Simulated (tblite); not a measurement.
# GFN1-xTB run of C5H4O2 (SMILES O=Cc1ccco1)

What is the energy difference between two shapes of C5H4O2 at GFN1-xTB? 

The calculation is run with tblite 0.8.0.

10 further runs of the same task are left out: 10 set aside as unsound or not needed.

**1. Starting point**

The species is C5H4O2 (11 atoms), meant as a singlet with charge 0. As SMILES, `O=Cc1ccco1`. The shape was relaxed beforehand at GFN1-xTB. This is one conformer, not always the lowest.

Bond lengths: O1–C2 1.207 Å, C2–C3 1.454 Å, C3–C4 1.378 Å, C4–C5 1.410 Å, C5–C6 1.368 Å, C3–O7 1.361 Å, C6–O7 1.336 Å, C2–H8 1.108 Å, C4–H9 1.077 Å, C5–H10 1.077 Å, C6–H11 1.079 Å. Some angles: O1–C2–C3 123.5°, C2–C3–C4 132.1°, C2–C3–O7 118.6°, C4–C3–O7 109.3°, C3–C4–C5 106.4°, C4–C5–C6 106.0°, C5–C6–O7 110.8°, C3–O7–C6 107.5°, O1–C2–H8 122.9°, C3–C2–H8 113.6°.

**2. The harmonic vibrations at GFN1-xTB**

Input file geom.xyz:

```xyz
11

O      0.371860    -1.632360     2.364289
C      0.062960    -1.683483     1.198554
C      0.009805    -0.517678     0.331599
C      0.264983     0.816938     0.561460
C      0.046001     1.481141    -0.662322
C     -0.326681     0.512871    -1.554493
O     -0.351497    -0.688115    -0.969162
H     -0.207702    -2.629470     0.688379
H      0.570930     1.250248     1.499001
H      0.150061     2.535088    -0.857739
H     -0.590730     0.554801    -2.599567
```

Input file xtb_job.py:

```python
"""GFN1-xTB harmonic vibrations"""
import json
import numpy as np
from tblite.interface import Calculator
from tblite.interface import symbols_to_numbers
from ase.data import atomic_masses

symbols = list(map(str, np.loadtxt("geom.xyz", skiprows=2, usecols=0, dtype=str, ndmin=1)))
numbers = np.array(symbols_to_numbers(symbols))
positions = np.loadtxt("geom.xyz", skiprows=2, usecols=(1, 2, 3), ndmin=2) / 0.529177210903

tb = Calculator("GFN1-xTB", numbers, positions, charge=0, uhf=0)
tb.set("verbosity", 0)
tb.set("accuracy", 0.01)
res = tb.singlepoint()
h = 0.005  # bohr
n = positions.size
H, D = np.zeros((n, n)), np.zeros((n, 3))
for a in range(n):
    g, d = [], []
    for sign in (1, -1):
        x = positions.ravel().copy()
        x[a] += sign * h
        tb.update(x.reshape(-1, 3))
        y = tb.singlepoint()
        g.append(y.get('gradient').ravel())
        d.append(y.get('dipole'))
    H[a], D[a] = (g[0] - g[1]) / (2 * h), (d[0] - d[1]) / (2 * h)
mass = np.repeat(atomic_masses[numbers], 3)
H = (H + H.T) / 2 / np.sqrt(np.outer(mass, mass))
# project out translations and rotations
com = positions - atomic_masses[numbers] @ positions / atomic_masses[numbers].sum()
T = [np.tile(v, len(numbers)) for v in np.eye(3)] + [np.cross(com, v).ravel() for v in np.eye(3)]
U, sv, _ = np.linalg.svd((np.array(T) * np.sqrt(mass)).T)
Q = U[:, (sv > 1e-3 * sv.max()).sum():]
w, V = np.linalg.eigh(Q.T @ H @ Q)
freq = np.sign(w) * np.sqrt(np.abs(w)) * 5140.487
inten = (((Q @ V).T / np.sqrt(mass)) @ D) ** 2
inten = inten.sum(axis=1) * 974.88
print(f"E = {res.get('energy'):.8f} Eh, max gradient {np.abs(res.get('gradient')).max():.2e} Eh/bohr")
print("mode   frequency/cm^-1   IR/(km/mol)")
for i, (v, s) in enumerate(zip(freq, inten), 1):
    print(f"{i:4d} {v:14.2f} {s:14.3f}")
zpe = freq[freq > 0].sum() / 2 / 219474.63
print(f"imaginary modes: {(freq < -10).sum()}, zero-point energy {zpe:.6f} Eh = {zpe * 27.211386:.4f} eV")
out = {k: np.asarray(res.get(k)).tolist() for k in ("energy", "gradient", "charges", "dipole", "orbital-energies", "orbital-occupations")}
out.update(symbols=symbols, positions=(positions * 0.529177210903).tolist(), frequencies=freq.tolist(), intensities=inten.tolist(), zpe=zpe)
json.dump(out, open("results.json", "w"))
```

On the command line:

```
python xtb_job.py
```

Log:

```text
E = -22.08509144 Eh, max gradient 2.52e-05 Eh/bohr
mode   frequency/cm^-1   IR/(km/mol)
   1         147.78         11.220
   2         178.39         10.067
   3         227.23         23.918
   4         495.60          2.698
   5         578.76          9.156
   6         605.43         10.703
   7         734.66         85.087
   8         767.30         12.921
   9         813.57         12.076
  10         843.11          0.005
  11         866.85          2.765
  12         939.71          3.583
  13         960.86          3.406
  14        1022.17         41.429
  15        1108.42         39.493
  16        1144.46         31.585
  17        1232.52         40.961
  18        1256.33         30.861
  19        1375.15         13.149
  20        1412.14         75.090
  21        1439.98        152.844
  22        1559.43         64.224
  23        1762.02        519.513
  24        2859.17         71.758
  25        3168.57          0.066
  26        3182.71          1.019
  27        3193.24          0.605
imaginary modes: 0, zero-point energy 0.077174 Eh = 2.1000 eV
```

It took 0.5 s on 1 thread of Arm Neoverse V1, shared host.

**3. The distorted shape: energy and gradient at GFN1-xTB**

Input file job.py:

```python
import json
import numpy as np
from tblite.interface import Calculator

symbols = ["O", "C", "C", "C", "C", "C", "O", "H", "H", "H", "H"]
numbers = np.array([8, 6, 6, 6, 6, 6, 8, 1, 1, 1, 1])
positions = np.array([  # bohr
    [0.665715, -3.417628, 4.513426],
    [0.088328, -3.464645, 2.307208],
    [0.000021, -1.244198, 0.706005],
    [0.475873, 1.254398, 1.129021],
    [0.057563, 2.502222, -1.196798],
    [-0.641636, 0.671928, -2.862931],
    [-0.686271, -1.598427, -1.747615],
    [-0.424846, -5.248376, 1.334339],
    [1.054129, 2.057059, 2.910182],
    [0.274124, 4.789303, -1.656647],
    [-1.145512, 0.714995, -4.836353],
])

xtb = Calculator("GFN1-xTB", numbers, positions, charge=0, uhf=0)
xtb.set("accuracy", 0.1)
xtb.add("spin-polarization", 1.0)
res = xtb.singlepoint()

print(f"E(total): {res.get('energy') * 27.211386:.8f} eV")
eps = np.atleast_2d(res.get("orbital-energies")) * 27.211386
occ = np.atleast_2d(res.get("orbital-occupations"))
filled = occ.sum(axis=0) if eps.shape[0] == 1 else occ[0]
homo = np.nonzero(filled > 0.5)[0].max()
print(f"HOMO {eps[0, homo]:.4f} eV")
if homo + 1 < eps.shape[1]:
    print(f"LUMO {eps[0, homo + 1]:.4f} eV, gap {eps[0, homo + 1] - eps[0, homo]:.4f} eV")
mu = res.get("dipole") * 2.541746
print(f"|mu|: {np.linalg.norm(mu):.4f} D, components " + " ".join(f"{c:.4f}" for c in mu))
q = res.get("charges")
g = res.get("gradient")
print("atom     charge      dE/dx        dE/dy        dE/dz   (Eh/bohr)")
for i, s in enumerate(symbols):
    print(f"{s:<2}{i + 1:<3} {q[i]:9.4f} {g[i, 0]:12.7f} {g[i, 1]:12.7f} {g[i, 2]:12.7f}")
print(f"gradient norm {np.linalg.norm(g):.6f} Eh/bohr")
out = {k: np.asarray(res.get(k)).tolist() for k in ("energy", "gradient", "charges", "dipole", "orbital-energies", "orbital-occupations")}
out.update(symbols=symbols, positions=(positions * 0.529177210903).tolist())
json.dump(out, open("results.json", "w"))
```

On the command line:

```
python job.py
```

Log:

```text
------------------------------------------------------------
  cycle        total energy    energy error   density error
------------------------------------------------------------
      1     -21.81002355927  -2.2053300E+01   4.9392353E-01
      2     -22.07070725185  -2.6068369E-01   2.7677544E-01
      3     -22.07153611403  -8.2886218E-04   1.1063314E-01
      4     -22.07188367743  -3.4756340E-04   8.7812562E-03
      5     -22.07225343344  -3.6975601E-04   1.5098584E-03
      6     -22.07225988886  -6.4554224E-06   3.5636992E-04
      7     -22.07226029739  -4.0852724E-07   1.0167590E-04
      8     -22.07226033552  -3.8125993E-08   3.1776049E-05
      9     -22.07226033787  -2.3484183E-09   5.2795192E-06
     10     -22.07226033800  -1.3612933E-10   2.2980495E-06
     11     -22.07226033801  -4.1495696E-12   1.1610944E-06
------------------------------------------------------------

 total:                                   0.008 sec
E(total): -600.61679595 eV
HOMO -12.2227 eV
LUMO -8.7684 eV, gap 3.4543 eV
|mu|: 4.6102 D, components -0.7573 2.0198 -4.0744
atom     charge      dE/dx        dE/dy        dE/dz   (Eh/bohr)
O 1     -0.4871   -0.0004729   -0.0013480   -0.0010704
C 2      0.3715   -0.0006006    0.0042130   -0.0046996
C 3      0.1755    0.0026732    0.0112149    0.0039817
C 4     -0.0343   -0.0023370   -0.0132784   -0.0015084
C 5     -0.0745   -0.0073792   -0.0644690    0.0080362
C 6      0.2158    0.0018284    0.0029909    0.0053760
O 7     -0.3436   -0.0003674   -0.0039316    0.0008016
H 8      0.0261    0.0002620   -0.0012058    0.0016938
H 9      0.0618    0.0001210   -0.0010479    0.0010594
H 10     0.0382    0.0062881    0.0681361   -0.0143326
H 11     0.0505   -0.0000155   -0.0012743    0.0006623
gradient norm 0.098006 Eh/bohr
```

It took 0.16 s on 1 thread of Arm Neoverse V1, shared host.

**4. Summary of results**

Level: GFN1-xTB.

| quantity | value |
| --- | --- |
| first shape: total energy | -22.08509 Eh |
| first shape: dipole moment | 4.64 D |
| first shape: HOMO energy | -12.17 eV |
| first shape: LUMO energy | -8.77 eV |
| first shape: HOMO–LUMO gap | 3.40 eV |
| first shape: largest force on an atom | 0.002 eV/Å |
| first shape: lowest harmonic wavenumber | 148 cm⁻¹ |
| first shape: highest harmonic wavenumber | 3193 cm⁻¹ |
| first shape: zero-point energy | 202.6 kJ/mol |
| distorted shape: total energy | -22.07226 Eh |
| distorted shape: dipole moment | 4.61 D |
| distorted shape: HOMO energy | -12.22 eV |
| distorted shape: LUMO energy | -8.77 eV |
| distorted shape: HOMO–LUMO gap | 3.45 eV |
| distorted shape: largest force on an atom | 3.595 eV/Å |
| energy change with the atoms displaced | 0.349 eV |

With the atoms displaced the energy rises by 0.35 eV (8.1 kcal/mol). All 27 modes (first shape) are real, so the shape is a minimum at this level.
